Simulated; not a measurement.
# K3Zn: which structure is lowest

Which of 2 starting structures gives the lowest energy for K3Zn? Each is relaxed alike.

Computed with an electronic-structure code (DFT PBE, scalar-relativistic, plane waves, PAW, unless a step's input says otherwise).

### 1 Starting point

The structure is hexagonal, space group P6_3/mmc (No. 194). Conventional cell: a = 8.312 Å, b = 8.312 Å, c = 6.672 Å, α = 90.00°, β = 90.00°, γ = 120.00°. K (site symmetry mm2) is surrounded by 4 Zn at 4.11 to 4.16 Å and 8 K at 4.11 to 4.16 Å. Zn (site symmetry -6m2) has 12 K at 4.11 to 4.16 Å as nearest neighbours.

Structure file:

```cif
data_structure
_symmetry_space_group_name_H-M 'P6_3/mmc'
_symmetry_Int_Tables_number 194
_cell_length_a 8.3125
_cell_length_b 8.3125
_cell_length_c 6.6720
_cell_angle_alpha 90.000
_cell_angle_beta 90.000
_cell_angle_gamma 120.000
_cell_volume 399.25
loop_
_atom_site_label
_atom_site_type_symbol
_atom_site_symmetry_multiplicity
_atom_site_Wyckoff_symbol
_atom_site_fract_x
_atom_site_fract_y
_atom_site_fract_z
_atom_site_occupancy
K1 K 6 h 0.83300 0.66600 0.25000 1
Zn1 Zn 2 c 0.33333 0.66667 0.25000 1
```

This is candidate A: Ni3Sn (D0_19) type (P6_3/mmc, No. 194).

### 2 A first look at the start (candidate A)

The input, input.yaml:

```yaml
crystal:
  lattice:
    - [8.3124607863, 0.0, 0.0]
    - [-4.1562303932, 7.1988022089, 0.0]
    - [0.0, 0.0, 6.6720323299]
  atoms:
    - { symbol: K, position: [0.833, 0.666, 0.25] }
    - { symbol: K, position: [0.167, 0.833, 0.75] }
    - { symbol: K, position: [0.334, 0.167, 0.25] }
    - { symbol: K, position: [0.167, 0.334, 0.75] }
    - { symbol: K, position: [0.833, 0.167, 0.25] }
    - { symbol: K, position: [0.666, 0.833, 0.75] }
    - { symbol: Zn, position: [0.3333333333, 0.6666666667, 0.25] }
    - { symbol: Zn, position: [0.6666666667, 0.3333333333, 0.75] }
basis:
  ecutwfc: 420
kpoints:
  mp_grid: { grid: [3, 3, 4] }
hamiltonian:
  xc: pbe
scf:
  occupations: { method: gaussian, width: 0.1 }
  lower_state_search: "off"
output:
  forces: true
  stress: true
  eigenvalues: true
```

Run with:

```bash
> dft run input.yaml --threads 1 --pin off --max-ram 2560MiB --backend cpu --events-out ev --progress --plain --runs-dir out
```

Output, cut to the lines that bear on the results:

```text
Warning: RAYON_NUM_THREADS=1 ignored (pool sized by the plan → 1); use --threads N
[...]
Pseudopotentials: kind: paw
Pseudopotential: K, paw, valence charge 9, recommended cutoff 420 eV (normal), K.paw
Pseudopotential: Zn, paw, valence charge 12, recommended cutoff 420 eV (normal), Zn.paw
Functional definition: PBE
[...]
Crystal: 8 atoms, lattice volume = 399.253 Å³
Basis set: ecut = 420 eV, 7787 PW (Γ), exchange–correlation on 120×120×90 points (8 copies of the dense FFT grid, shifted against one another)
Bands: 47, of which v1, the nominal top of the filled ones, is band 39 counted from 1 (38 counted from 0)
Symmetry: 24 space group operations
Space group: P63/mmc (ITA 194), of the structure as read, at distance tolerance 7.4e-5 Å
[...]
Entropy (-TS):   -0.047387 eV (-5.923 meV/atom)
Fermi energy:    3.104199 eV
[...]
--- Forces (eV/Å), atoms counted from 1 ---
  atom   1  K      0.00000000    -0.26125645     0.00000000
  atom   2  K      0.22625472    -0.13062822     0.00000000
  atom   3  K      0.22625472     0.13062822     0.00000000
  atom   4  K     -0.00000000     0.26125645     0.00000000
  atom   5  K     -0.22625472     0.13062822     0.00000000
  atom   6  K     -0.22625472    -0.13062822     0.00000000
  atom   7  Zn    -0.00000000    -0.00000000     0.00000000
  atom   8  Zn     0.00000000     0.00000000     0.00000000
[...]
--- Stress (GPa, compression-positive) ---
        0.208922       0.000000       0.000000
        0.000000       0.208922       0.000000
        0.000000       0.000000       0.151176
  P = ⅓ Tr σ = 0.1897 GPa (1.897 kbar)
--- Band table (eV; the first three rows and the last of 9) ---
[...]
```

It took 9.9 s on 1 thread of Intel Xeon Platinum 8488C (Sapphire Rapids), shared host; peak memory 0.62 GiB.

From the probe: pressure 0.2 GPa, largest force 0.26 eV/Å, gap on this mesh none (metal). The gap decides the next run's mesh: 6×6×6 points.

### 3 The relaxation (candidate A)

input.yaml, as its differences from that of step 2:

```diff
@@ -17,3 +17,3 @@
 kpoints:
-  mp_grid: { grid: [3, 3, 4] }
+  mp_grid: { grid: [6, 6, 6] }
 hamiltonian:
@@ -22,3 +22,2 @@
   occupations: { method: gaussian, width: 0.1 }
-  lower_state_search: "off"
 output:
@@ -27 +26,6 @@
   eigenvalues: true
+relax:
+  adjacent_minimum: "off"
+  f_tol: 0.01
+  max_steps: 80
+  cell: { stress_tol: 0.05 }
```

Run with:

```bash
> dft run input.yaml --threads 1 --pin off --max-ram 2560MiB --backend cpu --events-out ev --progress --plain --runs-dir out
```

Output:

```text
Warning: RAYON_NUM_THREADS=1 ignored (pool sized by the plan → 1); use --threads N
Engine: dft, x86_64-unknown-linux-gnu
[... 4 set-up lines as earlier in the session ...]
  parameter kappa = 0.804
  parameter beta = 0.06672455060314922
  exchange = pbe_x(kappa = kappa, mu = beta*pi^2/3)
  correlation = pbe_c(beta = beta)
Crystal: 8 atoms, lattice volume = 399.253 Å³
Basis set: ecut = 420 eV, 7787 PW (Γ), exchange–correlation on 120×120×90 points (8 copies of the dense FFT grid, shifted against one another)
Bands: 47, of which v1, the nominal top of the filled ones, is band 39 counted from 1 (38 counted from 0)
[... 2 set-up lines as earlier in the session ...]
k-points: 28 of 216
Non-local potential: K, projectors of the file, l = 0: 3, l = 1: 2, l = 2: 2
Non-local potential: Zn, projectors of the file, l = 0: 2, l = 1: 2, l = 2: 3, l = 3: 1
PAW form: soft (Blöchl's): semilocal exchange-correlation on the pseudo side does not see the compensation charge
PAW one-centre angular grid: K, 110 points (default); XC on 64 Gauss nodes
PAW one-centre angular grid: Zn, 590 points (default); XC on 64 Gauss nodes
Initial density: superposition of atomic densities (neutral atoms: chi_scale 0, normalization atom), corrected by the library's trained network
Initial wavefunctions: pseudopotential atomic-orbital guess
Functional: x = pbe(κ = 0.804, μ = 0.2195149727645171), c = pbe(β = 0.06672455060314922)
SCF iter   1: F=—  HF=-15863.559801 eV  |F-HF|=—  |Δ(HF+E_count)|=         —  Δρ=7.89e-4  dr2=5.26e-3  ethr=1.77e-3  ⟨swp⟩=10.9  Hψ=6671  notcnv=0
preconditioner: auto → Kerker (q_TF=auto, 2.078 Å⁻¹)  [metal: Δε(μ)=0.000 eV  Ē_g=6.546 eV  σ=0.100 eV  W_gap=0.00  n_scr=70 (ndim 8)  ℏωp=10.2 eV  f_vac=0.000  D(μ)=4.44/eV (n_scr^D=20)]
SCF iter   2: F=—  HF=-15863.560220 eV  |F-HF|=—  |Δ(HF+E_count)|=   4.18e-4  Δρ=5.76e-4  dr2=3.42e-3  ethr=6.75e-6  ⟨swp⟩=2.2  Hψ=1774  notcnv=0
SCF iter   3: F=—  HF=-15863.560389 eV  |F-HF|=—  |Δ(HF+E_count)|=   1.69e-4  Δρ=3.67e-4  dr2=4.64e-4  ethr=4.39e-6  ⟨swp⟩=2.0  Hψ=1678  notcnv=0  defer=1
SCF iter   4: F=—  HF=-15863.560271 eV  |F-HF|=—  |Δ(HF+E_count)|=   1.17e-4  Δρ=1.19e-4  dr2=8.40e-5  ethr=5.95e-7  ⟨swp⟩=2.0  Hψ=1678  notcnv=0
SCF iter   5: F=—  HF=-15863.559973 eV  |F-HF|=—  |Δ(HF+E_count)|=   2.99e-4  Δρ=4.92e-5  dr2=2.33e-5  ethr=1.08e-7  ⟨swp⟩=2.0  Hψ=1666  notcnv=0
SCF iter   6: F=—  HF=-15863.559980 eV  |F-HF|=—  |Δ(HF+E_count)|=   7.43e-6  Δρ=1.08e-5  dr2=1.70e-6  ethr=2.98e-8  ⟨swp⟩=2.0  Hψ=1401  notcnv=0
SCF iter   7: F=—  HF=-15863.559980 eV  |F-HF|=—  |Δ(HF+E_count)|=   5.19e-8  Δρ=3.67e-6  dr2=2.02e-7  ethr=2.18e-9  ⟨swp⟩=2.0  Hψ=1676  notcnv=0
SCF iter   8: F=-15863.559980 eV  HF=-15863.559980 eV  |F-HF|=4.46e-8  |Δ(HF+E_count)|=   1.68e-8  Δρ=2.47e-6  dr2=8.11e-8  ethr=1.28e-10  ⟨swp⟩=11.8  Hψ=5189  notcnv=0
SCF 1 converged in 8 iterations: F = -15863.559980 eV  dr2 = 8.11e-8
relax step   1: F+E_penalty+E_count = -15863.55998033 eV  Δ(F+E_penalty+E_count) = +0.000e0 eV  max|allowed force component| = 2.668e-1 eV/Å  Δτ_max = 0.0000 Å  P = +0.164 GPa  Ω = 399.253 Å³  (8 SCF iters, dr2 threshold 1.00e-7 eV, accepted)
Crystal: 8 atoms, lattice volume = 401.464 Å³
Basis set: ecut = 420 eV, 7835 PW (Γ), exchange–correlation on 120×120×90 points (8 copies of the dense FFT grid, shifted against one another)
Initial density: handed on by an earlier stage of this run
Initial wavefunctions: those handed on with the density
iter 1 solved again at ethr=2.88e-5 eV; its pass at ethr=3.10e-3 eV (dr2=2.25e-2 eV) is discarded
SCF iter   1: F=—  HF=-15863.636356 eV  |F-HF|=—  |Δ(HF+E_count)|=         —  Δρ=1.02e-3  dr2=2.44e-2  ethr=2.88e-5  ⟨swp⟩=2.0  Hψ=5267  notcnv=0
preconditioner: auto → Kerker (q_TF=auto, 2.076 Å⁻¹)  [metal: Δε(μ)=0.035 eV  Ē_g=6.556 eV  σ=0.100 eV  W_gap=0.19  n_scr=70 (ndim 8)  ℏωp=10.2 eV  f_vac=0.000  D(μ)=4.35/eV (n_scr^D=20)]
SCF iter   2: F=—  HF=-15863.633254 eV  |F-HF|=—  |Δ(HF+E_count)|=   3.10e-3  Δρ=5.45e-4  dr2=1.09e-2  ethr=2.88e-5  ⟨swp⟩=1.0  Hψ=1316  notcnv=0
SCF iter   3: F=—  HF=-15863.631177 eV  |F-HF|=—  |Δ(HF+E_count)|=   2.08e-3  Δρ=2.35e-4  dr2=5.83e-4  ethr=1.40e-5  ⟨swp⟩=2.8  Hψ=2095  notcnv=0
SCF iter   4: F=—  HF=-15863.630859 eV  |F-HF|=—  |Δ(HF+E_count)|=   3.18e-4  Δρ=2.58e-4  dr2=1.96e-4  ethr=7.47e-7  ⟨swp⟩=2.0  Hψ=1736  notcnv=0
SCF iter   5: F=—  HF=-15863.630746 eV  |F-HF|=—  |Δ(HF+E_count)|=   1.13e-4  Δρ=4.55e-5  dr2=1.25e-5  ethr=2.51e-7  ⟨swp⟩=2.0  Hψ=1652  notcnv=0
SCF iter   6: F=—  HF=-15863.630746 eV  |F-HF|=—  |Δ(HF+E_count)|=   8.81e-7  Δρ=1.01e-5  dr2=1.09e-6  ethr=1.60e-8  ⟨swp⟩=3.0  Hψ=2291  notcnv=0
SCF iter   7: F=-15863.630747 eV  HF=-15863.630747 eV  |F-HF|=1.21e-8  |Δ(HF+E_count)|=   1.63e-7  Δρ=3.32e-6  dr2=1.39e-7  ethr=1.03e-9  ⟨swp⟩=8.4  Hψ=5162  notcnv=0
SCF 2 converged in 7 iterations: F = -15863.630747 eV  dr2 = 1.39e-7
relax step   2: F+E_penalty+E_count = -15863.63074660 eV  Δ(F+E_penalty+E_count) = -7.077e-2 eV  max|allowed force component| = 1.565e-1 eV/Å  Δτ_max = 0.0545 Å  P = +0.086 GPa  Ω = 401.464 Å³  energy of the carried Pulay correction = -8.159e-5 eV  (7 SCF iters, dr2 threshold 8.00e-7 eV, accepted)
Crystal: 8 atoms, lattice volume = 404.255 Å³
Basis set: ecut = 420 eV, 7871 PW (Γ), exchange–correlation on 120×120×90 points (8 copies of the dense FFT grid, shifted against one another)
iter 1 solved again at ethr=6.72e-5 eV; its pass at ethr=3.10e-3 eV (dr2=5.24e-2 eV) is discarded
SCF iter   1: F=—  HF=-15863.685905 eV  |F-HF|=—  |Δ(HF+E_count)|=         —  Δρ=1.48e-3  dr2=5.18e-2  ethr=6.72e-5  ⟨swp⟩=1.1  Hψ=6454  notcnv=0
preconditioner: auto → Kerker (q_TF=auto, 2.074 Å⁻¹)  [metal: Δε(μ)=0.013 eV  Ē_g=6.576 eV  σ=0.100 eV  W_gap=0.08  n_scr=58 (ndim 8)  ℏωp=10.1 eV  f_vac=0.000  D(μ)=4.35/eV (n_scr^D=20)]
SCF iter   2: F=—  HF=-15863.679449 eV  |F-HF|=—  |Δ(HF+E_count)|=   6.46e-3  Δρ=7.54e-4  dr2=2.22e-2  ethr=6.64e-5  ⟨swp⟩=1.0  Hψ=1316  notcnv=0
SCF iter   3: F=—  HF=-15863.675161 eV  |F-HF|=—  |Δ(HF+E_count)|=   4.29e-3  Δρ=4.43e-4  dr2=2.46e-3  ethr=2.85e-5  ⟨swp⟩=2.0  Hψ=1372  notcnv=0
SCF iter   4: F=—  HF=-15863.674834 eV  |F-HF|=—  |Δ(HF+E_count)|=   3.27e-4  Δρ=4.40e-4  dr2=5.88e-4  ethr=3.16e-6  ⟨swp⟩=2.0  Hψ=1739  notcnv=0
SCF iter   5: F=—  HF=-15863.674205 eV  |F-HF|=—  |Δ(HF+E_count)|=   6.29e-4  Δρ=7.62e-5  dr2=2.92e-5  ethr=7.54e-7  ⟨swp⟩=2.0  Hψ=1657  notcnv=0
SCF iter   6: F=—  HF=-15863.674210 eV  |F-HF|=—  |Δ(HF+E_count)|=   5.03e-6  Δρ=4.03e-5  dr2=4.82e-6  ethr=3.74e-8  ⟨swp⟩=2.0  Hψ=1745  notcnv=0
SCF iter   7: F=-15863.674208 eV  HF=-15863.674208 eV  |F-HF|=2.34e-7  |Δ(HF+E_count)|=   2.43e-6  Δρ=6.83e-6  dr2=5.13e-7  ethr=1.03e-9  ⟨swp⟩=9.6  Hψ=5533  notcnv=0
SCF 3 converged in 7 iterations: F = -15863.674208 eV  dr2 = 5.13e-7
relax step   3: F+E_penalty+E_count = -15863.67420774 eV  Δ(F+E_penalty+E_count) = -4.346e-2 eV  max|allowed force component| = 3.426e-3 eV/Å  Δτ_max = 0.0810 Å  P = +0.019 GPa  Ω = 404.255 Å³  energy of the carried Pulay correction = -1.840e-4 eV  (7 SCF iters, dr2 threshold 8.00e-7 eV, accepted)
[... 11 lines left out ...]
relax step   4: F+E_penalty+E_count = -15863.68108235 eV  Δ(F+E_penalty+E_count) = -6.875e-3 eV  max|allowed force component| = 8.576e-3 eV/Å  Δτ_max = 0.0123 Å  P = +0.007 GPa  Ω = 405.144 Å³  energy of the carried Pulay correction = -2.164e-4 eV  (6 SCF iters, dr2 threshold 1.17e-7 eV, accepted)
[... 12 lines left out ...]
relax step   5: F+E_penalty+E_count = -15863.69781745 eV  Δ(F+E_penalty+E_count) = -1.674e-2 eV  max|allowed force component| = 1.148e-2 eV/Å  Δτ_max = 0.0308 Å  P = +0.000 GPa  Ω = 407.253 Å³  energy of the carried Pulay correction = -2.931e-4 eV  (7 SCF iters, dr2 threshold 1.01e-7 eV, accepted)
[... 13 lines left out ...]
relax step   6: F+E_penalty+E_count = -15863.69917733 eV  Δ(F+E_penalty+E_count) = -1.360e-3 eV  max|allowed force component| = 2.781e-3 eV/Å  Δτ_max = 0.0046 Å  P = +0.006 GPa  Ω = 407.660 Å³  energy of the carried Pulay correction = -3.079e-4 eV  (8 SCF iters, dr2 threshold 9.03e-9 eV, accepted)
Initial wavefunctions: pseudopotential atomic-orbital guess (no wavefunctions were taken with the density)
iter 1 solved again at ethr=5.20e-7 eV; its pass at ethr=3.10e-3 eV (dr2=4.06e-4 eV) is discarded
SCF iter   1: F=—  HF=-15863.693115 eV  |F-HF|=—  |Δ(HF+E_count)|=         —  Δρ=2.37e-4  dr2=6.29e-6  ethr=5.20e-7  ⟨swp⟩=3.2  Hψ=9563  notcnv=0
preconditioner: auto → Kerker (q_TF=auto, 2.071 Å⁻¹)  [metal: Δε(μ)=0.014 eV  Ē_g=6.517 eV  σ=0.100 eV  W_gap=0.08  n_scr=58 (ndim 8)  ℏωp=10.1 eV  f_vac=0.000  D(μ)=3.94/eV (n_scr^D=20)]
SCF iter   2: F=—  HF=-15863.697924 eV  |F-HF|=—  |Δ(HF+E_count)|=   4.81e-3  Δρ=1.20e-4  dr2=1.38e-6  ethr=8.07e-9  ⟨swp⟩=2.6  Hψ=2296  notcnv=0
SCF iter   3: F=—  HF=-15863.699449 eV  |F-HF|=—  |Δ(HF+E_count)|=   1.53e-3  Δρ=1.12e-5  dr2=6.99e-8  ethr=1.77e-9  ⟨swp⟩=2.0  Hψ=2197  notcnv=0
SCF iter   4: F=—  HF=-15863.699460 eV  |F-HF|=—  |Δ(HF+E_count)|=   1.06e-5  Δρ=3.92e-6  dr2=2.52e-8  ethr=8.96e-11  ⟨swp⟩=2.0  Hψ=1738  notcnv=0
SCF iter   5: F=—  HF=-15863.699460 eV  |F-HF|=—  |Δ(HF+E_count)|=   5.93e-7  Δρ=1.25e-6  dr2=5.72e-9  ethr=3.24e-11  ⟨swp⟩=2.0  Hψ=1596  notcnv=0
SCF iter   6: F=—  HF=-15863.699461 eV  |F-HF|=—  |Δ(HF+E_count)|=   7.18e-8  Δρ=3.37e-7  dr2=1.13e-9  ethr=7.34e-12  ⟨swp⟩=2.0  Hψ=1738  notcnv=0
SCF iter   7: F=—  HF=-15863.699461 eV  |F-HF|=—  |Δ(HF+E_count)|=   1.48e-9  Δρ=9.17e-8  dr2=1.24e-10  ethr=1.45e-12  ⟨swp⟩=2.0  Hψ=1458  notcnv=0
SCF iter   8: F=-15863.699461 eV  HF=-15863.699461 eV  |F-HF|=2.00e-11  |Δ(HF+E_count)|=  1.27e-11  Δρ=2.82e-8  dr2=9.53e-12  ethr=1.00e-12  ⟨swp⟩=7.8  Hψ=4915  notcnv=0
SCF 7 converged in 8 iterations: F = -15863.699461 eV  dr2 = 9.53e-12
relax step   7: F+E_penalty+E_count = -15863.69946054 eV  Δ(F+E_penalty+E_count) = -2.832e-4 eV  max|allowed force component| = 2.772e-3 eV/Å  Δτ_max = 0.0000 Å  P = +0.006 GPa  Ω = 407.660 Å³  stress off target by 1.08e-2 GPa  SCF on the basis re-selected at this cell (its energy is not comparable with the rows above)  (8 SCF iters)
basis re-selected at this cell: Δ(F+E_penalty+E_count) = -2.832e-4 eV, ΔP = -0.000 GPa vs the last step (what re-selecting the basis moved, of the pressure what is left beyond the Pulay correction that the steps carried, after the strain that the cell walked since its last selection, with what the two solves' SCF thresholds leave and, on support functions, any second-order correction that the steps lacked; it is no measure of the basis error at this ecutwfc). This SCF's stress stands 1.08e-2 GPa from its target on what of the cell is left free (relax.cell.stress_tol is 5.00e-2 GPa) and its largest allowed force component is 2.77e-3 eV/Å (relax.f_tol is 1.00e-2 eV/Å): within both
SCF converged after 8 iterations
Free energy (F): -15863.699461 eV
Harris-Foulkes:  -15863.699461 eV  (|F-HF|=2.00e-11)
Internal energy: -15863.679742 eV  (E = F + TS)
E sigma→0 (E₀):  -15863.689601 eV
Entropy (-TS):   -0.019718 eV (-2.465 meV/atom)
Fermi energy:    2.937660 eV
--- Per-component energies (eV) ---
  E_band       = -869.914703
  E_kinetic    = 1773.869181
  E_local      = -8644.936540  (includes V_loc(G=0)·N_el)
  E_nonlocal   = 1302.189969
  E_hartree    = 3370.201326
  E_xc         = -1075.669420
  E_vxc        = -1079.793936  (∫ρ·V_xc dr)
  E_paw        = -8343.318209  (= ΣΔE_a)
  E_vpaw       = -961.645170  (= ΣTr[D̂ρ^β])
  E_aug_tail   = -0.000748  (compensation charges beyond the density's cutoff)
  E_ewald      = -4246.015302
  E_smearing   = -0.019718  (= −TS)
  E_closure    = 0.000000  (closes the sum)
  Σ components = -15863.699461   (vs F -15863.699461, Δ=0.00e0)
--- Forces (eV/Å), atoms counted from 1 ---
  atom   1  K     -0.00000000     0.00277172     0.00000000
  atom   2  K     -0.00240038     0.00138586     0.00000000
  atom   3  K     -0.00240038    -0.00138586     0.00000000
  atom   4  K      0.00000000    -0.00277172     0.00000000
  atom   5  K      0.00240038    -0.00138586     0.00000000
  atom   6  K      0.00240038     0.00138586     0.00000000
  atom   7  Zn    -0.00000000    -0.00000000     0.00000000
  atom   8  Zn     0.00000000     0.00000000     0.00000000
  max |Σ_I F_I| component: 4.34e-18 eV/Å
--- Stress (GPa, compression-positive) ---
        0.010840      -0.000000       0.000000
        0.000000       0.010840       0.000000
        0.000000       0.000000      -0.004772
  P = ⅓ Tr σ = 0.0056 GPa (0.056 kbar)
--- Band table (eV; the first three rows and the last of 28) ---
  k-point 0: bands = ["-29.0530", "-29.0399", "-29.0399", "-29.0391", "-29.0331", "-29.0331", "-12.6535", "-12.6104", "-12.6072", "-12.5671", "-12.5671", "-12.5642", "-12.5642", "-12.5550", "-12.5550", "-12.5200", "-12.4934", "-12.4934", "-12.4889", "-12.4889", "-12.4773", "-12.4718", "-12.4718", "-12.4533", "-4.0908", "-4.0890", "-4.0847", "-4.0847", "-4.0818", "-4.0818", "-4.0703", "-4.0703", "-4.0695", "-4.0695", "-1.0888", "-0.3743", "2.3427", "2.7945", "2.7945", "3.0360", "3.0360", "3.4593", "4.0755", "4.2561", "4.8245", "5.3265", "5.3980"]
  k-point 1: bands = ["-29.0521", "-29.0401", "-29.0394", "-29.0394", "-29.0336", "-29.0336", "-12.6520", "-12.6240", "-12.5883", "-12.5854", "-12.5854", "-12.5713", "-12.5713", "-12.5315", "-12.5315", "-12.5156", "-12.4947", "-12.4947", "-12.4888", "-12.4888", "-12.4851", "-12.4689", "-12.4689", "-12.4578", "-4.0903", "-4.0887", "-4.0849", "-4.0849", "-4.0823", "-4.0823", "-4.0701", "-4.0701", "-4.0694", "-4.0694", "-1.0119", "-0.3771", "2.3015", "2.8772", "2.8772", "2.9482", "3.1530", "3.1530", "3.9663", "4.2088", "4.8973", "4.8973", "5.1491"]
  k-point 2: bands = ["-29.0496", "-29.0426", "-29.0382", "-29.0382", "-29.0348", "-29.0348", "-12.6481", "-12.6346", "-12.5979", "-12.5979", "-12.5862", "-12.5862", "-12.5627", "-12.5063", "-12.5063", "-12.5059", "-12.5034", "-12.4959", "-12.4959", "-12.4867", "-12.4867", "-12.4701", "-12.4681", "-12.4681", "-4.0893", "-4.0883", "-4.0850", "-4.0850", "-4.0834", "-4.0834", "-4.0698", "-4.0698", "-4.0693", "-4.0693", "-0.8104", "-0.4220", "2.1925", "2.3953", "3.1169", "3.1169", "3.4522", "3.4522", "3.7247", "3.9836", "4.2791", "4.2791", "4.8253"]
  k-point 27: bands = ["-29.0450", "-29.0450", "-29.0376", "-29.0376", "-29.0365", "-29.0365", "-12.6141", "-12.6141", "-12.5916", "-12.5916", "-12.5731", "-12.5731", "-12.5559", "-12.5559", "-12.5307", "-12.5307", "-12.5259", "-12.5259", "-12.4843", "-12.4843", "-12.4697", "-12.4697", "-12.4604", "-12.4604", "-4.0882", "-4.0882", "-4.0843", "-4.0843", "-4.0842", "-4.0842", "-4.0692", "-4.0692", "-4.0691", "-4.0691", "-0.4895", "-0.4895", "2.0668", "2.0668", "2.4133", "2.4133", "3.8753", "3.8753", "3.9930", "3.9930", "4.6635", "4.6635", "5.7839"]
--- Relaxed structure (6 steps of the walk, 6 accepted, 1 SCFs on fresh bases) ---
  F+E_penalty+E_count = -15863.69946054 eV   max|allowed force component| = 2.772e-3 eV/Å   (the final SCF, on the basis selected at the relaxed cell)
  cell:  # Å, volume = 407.6596 Å³
    - [8.641896374828502, 3.0011715268392685e-11, 0.0]
    - [-4.320948187440241, 7.484101797459123, 0.0]
    - [0.0, 0.0, 6.303023177819475]
  atoms:
    - { symbol: K, position: [0.8202731744387084, 0.6405463488774168, 0.25] }
    - { symbol: K, position: [0.17972682556129163, 0.8202731744387084, 0.7500000000000001] }
    - { symbol: K, position: [0.3594536511225833, 0.1797268255612916, 0.25] }
    - { symbol: K, position: [0.17972682556129163, 0.3594536511225833, 0.7500000000000001] }
    - { symbol: K, position: [0.8202731744387082, 0.1797268255612916, 0.25] }
    - { symbol: K, position: [0.6405463488774168, 0.8202731744387083, 0.7500000000000001] }
    - { symbol: Zn, position: [0.3333333333333333, 0.6666666666666667, 0.25] }
    - { symbol: Zn, position: [0.6666666666666667, 0.3333333333333333, 0.7500000000000001] }
```

Wall time 4 min (1 thread of Intel Xeon Platinum 8488C (Sapphire Rapids), shared host); peak memory 0.81 GiB.

Step by step:

```
step  energy from step 1 (eV/cell)  largest force component (eV/Å)  pressure (GPa)  volume (Å³)
   1                        0.0000                          0.2668            0.16       399.25
   2                       -0.0708                          0.1565            0.09       401.46
   3                       -0.1142                          0.0034            0.02       404.26
   4                       -0.1211                          0.0086            0.01       405.14
   5                       -0.1378                          0.0115            0.00       407.25
   6                       -0.1392                          0.0028            0.01       407.66
   7                       -0.1395                          0.0028            0.01       407.66
```

Step 1 is the start. Step 7 repeats the geometry before it on a plane-wave basis chosen anew for that cell, so its energy need not be comparable with the rows above.

|  | before | after | change |
| --- | --- | --- | --- |
| a (Å) | 8.312 | 8.642 | +4.0 % |
| b (Å) | 8.312 | 8.642 | +4.0 % |
| c (Å) | 6.672 | 6.303 | -5.5 % |
| volume (Å³/atom) | 49.91 | 50.96 | +2.1 % |
| shortest distance (Å) | 4.107 | 3.901 | -5.0 % |
| space group (0.01 Å) | P6_3/mmc | P6_3/mmc | same |

The run keeps the 24 symmetry operations of the start, so it could not have lowered the symmetry.

### 4 Candidate B: A15 type (Pm-3n, No. 223)

The structure is cubic, space group Pm-3n (No. 223). Conventional cell: a = 7.390 Å, b = 7.390 Å, c = 7.390 Å, α = 90.00°, β = 90.00°, γ = 90.00°. Around K (site symmetry -4m2) lie 2 K at 3.69 Å and 4 Zn at 4.13 Å. Zn (site symmetry m-3) has 12 K at 4.13 Å as nearest neighbours.

```
K Zn
1.0
     7.38989    0.00000    0.00000
     0.00000    7.38989    0.00000
     0.00000    0.00000    7.38989
K Zn
6 2
Direct
  0.00000 0.50000 0.25000
  0.00000 0.50000 0.75000
  0.25000 0.00000 0.50000
  0.75000 0.00000 0.50000
  0.50000 0.75000 0.00000
  0.50000 0.25000 0.00000
  0.00000 0.00000 0.00000
  0.50000 0.50000 0.50000
```

(Continued in part 2 of 3.)
